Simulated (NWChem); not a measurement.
A series in which one site is exchanged, each optimised at PBE0/def2-SVP with NWChem, gas phase unless a solvent is named. This build's default masses of Se (78.918 u) and Br (79.917 u) are each other's, which moves their modes by up to 0.6 %. Some are not confirmed as minima by frequencies. def2 effective core potentials on I; no spin-orbit coupling.

A: C(C)(Cl)=C (C$_{3}$H$_{5}$Cl; site = Cl)
B: C=C(C)I (C3H5I; site = I)
C: C=C(C)F (C₃H₅F; site = F)
D: BrC(=C)C (C₃H₅Br; site = Br)

Values for A:

```
Quantity                                              Result
----------------------------------------------------  ------
dipole (D), PBE0/def2-SVP                               1.53
orbital gap (eV), PBE0/def2-SVP                         7.37
vertical ionisation energy, ΔSCF, PBE0/def2-SVP (eV)    9.46
static polarisability, PBE0/def2-SVPD (bohr³)           52.8
lowest singlet excitation, PBE0/def2-SVPD, TDA (eV)     6.59
```

Problem. How do these values change for the other members?

Solution. 
```csv
change from A,B,C,D
"dipole (D), PBE0/def2-SVP",0.00,-0.04,+0.04
"orbital gap (eV), PBE0/def2-SVP",-1.06,+0.52,-0.18
"vertical ionisation energy, ΔSCF, PBE0/def2-SVP (eV)",-0.47,+0.19,-0.14
"static polarisability, PBE0/def2-SVPD (bohr³)",+21.2,-13.1,+7.6
"lowest singlet excitation, PBE0/def2-SVPD, TDA (eV)",-1.90,+0.28,-0.86
```
